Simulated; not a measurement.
# C2H9FGeSi: the cost of one run

Computed with an electronic-structure code, Gaussian basis. Level: the settings change from run to run.

## 1. The geometry

The structure was relaxed beforehand with PBE0-D4 in a triple-zeta def2 set.

SMILES `C[Si](C)(F)[GeH3]`, 14 atoms, charge 0, spin multiplicity 1.

Atoms are counted from 1 here; the program's logs count them from 0.

Bond lengths: C1–Si2 1.861 Å, C1–H6 1.092 Å, C1–H7 1.094 Å, C1–H8 1.093 Å, Si2–C3 1.861 Å, Si2–F4 1.613 Å, Si2–Ge5 2.387 Å, C3–H9 1.094 Å, C3–H10 1.092 Å, C3–H11 1.093 Å, Ge5–H12 1.542 Å, Ge5–H13 1.539 Å, Ge5–H14 1.539 Å. Angles: Si2–C1–H6 111.2°, Si2–C1–H7 110.6°, Si2–C1–H8 110.5°, H6–C1–H7 108.3°, H6–C1–H8 108.0°, H7–C1–H8 108.1°, C1–Si2–C3 111.7°, C1–Si2–F4 107.7°, C1–Si2–Ge5 111.2°, C3–Si2–F4 107.7°, C3–Si2–Ge5 111.2°, F4–Si2–Ge5 107.2°, Si2–C3–H9 110.6°, Si2–C3–H10 111.3°, Si2–C3–H11 110.5°, H9–C3–H10 108.3°, H9–C3–H11 108.1°, H10–C3–H11 108.0° and more.

As a file:

```xyz
14

C    -1.7022    0.6908    0.3635
Si    0.1097    0.5166   -0.0238
C     1.1077    0.1480    1.5030
F     0.6216    1.9279   -0.6145
Ge    0.4771   -1.1291   -1.7132
H    -2.2741    0.9532   -0.5291
H    -1.8620    1.4699    1.1140
H    -2.1015   -0.2478    0.7576
H     0.9581    0.9254    2.2574
H     2.1744    0.0934    1.2750
H     0.8047   -0.8090    1.9365
H     0.0249   -2.5159   -1.2144
H     1.9658   -1.2357   -2.0892
H    -0.3170   -0.8169   -2.9941
```

## 2. r2SCANh/def2-mTZVPP

This run has charge -1, multiplicity 2, D3(BJ) with three-body dispersion.

in.yaml

```yaml
crystal:
  periodic: [false, false, false]
  atoms:
    - {symbol: C, position_ang: [-1.702159, 0.690753, 0.363503]}
    - {symbol: Si, position_ang: [0.109660, 0.516564, -0.023850]}
    - {symbol: C, position_ang: [1.107699, 0.148028, 1.502977]}
    - {symbol: F, position_ang: [0.621561, 1.927906, -0.614467]}
    - {symbol: Ge, position_ang: [0.477142, -1.129106, -1.713203]}
    - {symbol: H, position_ang: [-2.274128, 0.953156, -0.529119]}
    - {symbol: H, position_ang: [-1.862023, 1.469867, 1.114048]}
    - {symbol: H, position_ang: [-2.101487, -0.247814, 0.757618]}
    - {symbol: H, position_ang: [0.958080, 0.925408, 2.257422]}
    - {symbol: H, position_ang: [2.174393, 0.093376, 1.275042]}
    - {symbol: H, position_ang: [0.804748, -0.809048, 1.936482]}
    - {symbol: H, position_ang: [0.024855, -2.515923, -1.214397]}
    - {symbol: H, position_ang: [1.965803, -1.235704, -2.089158]}
    - {symbol: H, position_ang: [-0.317044, -0.816866, -2.994097]}
basis:
  gaussian: {orbitals: def2-mTZVPP}
total_charge: -1
magnetization: {spin_polarized: true, initial_magnetization: 1}
hamiltonian: {xc: {name: r2SCANh}, dispersion: d3bjatm}
output: {forces: true}
```

On the command line:

```bash
$ dft run in.yaml --threads 4 --pin off --events-out ev --progress --plain --max-ram 11315MiB
```

What time and memory should one allow on 4 threads of Intel Xeon 6975P-C, shared host?

About 9.5 s, with a peak of 0.79 GiB.
